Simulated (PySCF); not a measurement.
# CH5BN2 (SMILES N#C[BH2-][NH3+]): MP2/cc-pVTZ (max memory mb 1860)

What is the vertical singlet–triplet gap of CH5BN2 at MP2/cc-pVTZ (max memory mb 1860)? The job is set up through a Python script.

The calculation is run with PySCF 2.14.0.

## Step 1: The molecule

CH5BN2 has 9 atoms, charge 0, and is taken as a singlet. SMILES: `N#C[BH2-][NH3+]`. Geometry: relaxed at GFN2-xTB.

Bond lengths: N1–C2 1.150 Å, C2–B3 1.550 Å, B3–N4 1.653 Å, B3–H5 1.190 Å, B3–H6 1.190 Å, N4–H7 1.015 Å, N4–H8 1.015 Å, N4–H9 1.015 Å. Some angles: N1–C2–B3 178.1°, C2–B3–N4 104.3°, C2–B3–H5 111.9°, C2–B3–H6 111.9°, N4–B3–H5 106.9°, N4–B3–H6 106.9°, B3–N4–H7 108.8°, B3–N4–H8 108.7°, B3–N4–H9 109.5°, H5–B3–H6 114.2°.

## Step 2: A single-point energy at MP2/cc-pVTZ (max memory mb 1860)

input.py reads:

```python
from pyscf import gto, scf, mp

mol = gto.Mole()
mol.atom = [
    ('N', (2.091020, -1.138890, -1.100720)),
    ('C', (1.358000, -0.360970, -0.676530)),
    ('B', (0.336910, 0.649520, -0.093730)),
    ('N', (-0.927070, -0.289700, 0.408360)),
    ('H', (-0.087930, 1.383130, -0.929170)),
    ('H', (0.760870, 1.203100, 0.870780)),
    ('H', (-0.589240, -0.946050, 1.105580)),
    ('H', (-1.291650, -0.800160, -0.390120)),
    ('H', (-1.650910, 0.300020, 0.805560)),
]
mol.max_memory = 1860
mol.charge = 0
mol.verbose = 3
mol.basis = 'cc-pvtz'
mol.build()

mf = scf.RHF(mol)
mf.conv_tol = 1e-10
mf.kernel()
if not mf.converged:
    mf = mf.newton().run(mf.mo_coeff, mf.mo_occ)

pt = mp.MP2(mf, frozen=4).run()
e_tot = pt.e_tot
print('E = %.10f Eh' % e_tot)
```

Run with:

```
OMP_NUM_THREADS=1 python input.py
```

Log:

```text
converged SCF energy = -174.448206527637
E(RMP2) = -175.132828551765  E_corr = -0.68462202412811
E(SCS-RMP2) = -175.130608722843  E_corr = -0.6824021952059
E = -175.1328285518 Eh
```

Run time: 19 s. Hardware: 1 thread of Arm Neoverse V2, shared host; peak memory 1.6 GiB.

## Step 3: The triplet, same level

calc.py reads:

```python
from pyscf import gto, scf, mp

system = gto.M(
    atom='''
N    2.091020  -1.138890  -1.100720
C    1.358000  -0.360970  -0.676530
B    0.336910   0.649520  -0.093730
N   -0.927070  -0.289700   0.408360
H   -0.087930   1.383130  -0.929170
H    0.760870   1.203100   0.870780
H   -0.589240  -0.946050   1.105580
H   -1.291650  -0.800160  -0.390120
H   -1.650910   0.300020   0.805560
''',
    verbose=3,
    basis='cc-pvtz',
    max_memory=1860,
    charge=0,
    spin=2,
)

hf = scf.UHF(system)
hf.conv_tol = 1e-10
hf.kernel()
if not hf.converged:
    hf = hf.newton().run(hf.mo_coeff, hf.mo_occ)

pt = mp.MP2(hf, frozen=4).run()
etot = pt.e_tot
print('E(%s) = %.9f' % ('MP2', etot))
```

Run with:

```
OMP_NUM_THREADS=1 python calc.py
```

Log:

```text
WARN: HOMO 0.041836658357802 >= LUMO -0.3392795774284

WARN: HOMO -0.123832285831028 >= LUMO -0.162893173695682

WARN: HOMO -0.121125144919709 >= LUMO -0.156123086654549

WARN: HOMO -0.118848706375886 >= LUMO -0.124001716216501

converged SCF energy = -174.22373764057  <S^2> = 2.0189194  2S+1 = 3.0125865
E(UMP2) = -174.848942508847  E_corr = -0.625204868277041
E(SCS-UMP2) = -174.848813412423  E_corr = -0.6250757718526
E(MP2) = -174.848942509
```

Wall time 75 s (1 thread of Arm Neoverse V2, shared host); peak memory 2.6 GiB.

## Step 4: Summary of results

Level: MP2/cc-pVTZ (max memory mb 1860), 4 core orbitals frozen.

```
                                                           quantity          value
                                              singlet: total energy  -175.13283 Eh
                      singlet: dipole moment (Hartree–Fock density)         7.46 D
                       singlet: HOMO energy (Hartree–Fock orbitals)      -11.31 eV
                       singlet: LUMO energy (Hartree–Fock orbitals)        2.28 eV
                     singlet: HOMO–LUMO gap (Hartree–Fock orbitals)       13.59 eV
               singlet: correlation energy (4 core orbitals frozen)     -684.6 mEh
                                              triplet: total energy  -174.84894 Eh
                      triplet: dipole moment (Hartree–Fock density)         6.04 D
triplet: HOMO energy (Hartree–Fock orbitals) (highest over α and β)       -5.00 eV
 triplet: LUMO energy (Hartree–Fock orbitals) (lowest over α and β)       -0.23 eV
               triplet: correlation energy (4 core orbitals frozen)     -625.2 mEh
                         triplet: ⟨S²⟩ of the reference determinant          2.019
                   vertical energy of the triplet above the singlet       7.725 eV
```

**Reading.** At this shape the triplet lies 7.72 eV (178 kcal/mol) above the singlet. Mulliken charges (singlet) of the mean-field density run from -0.17 on N1 to +0.18 on H9.
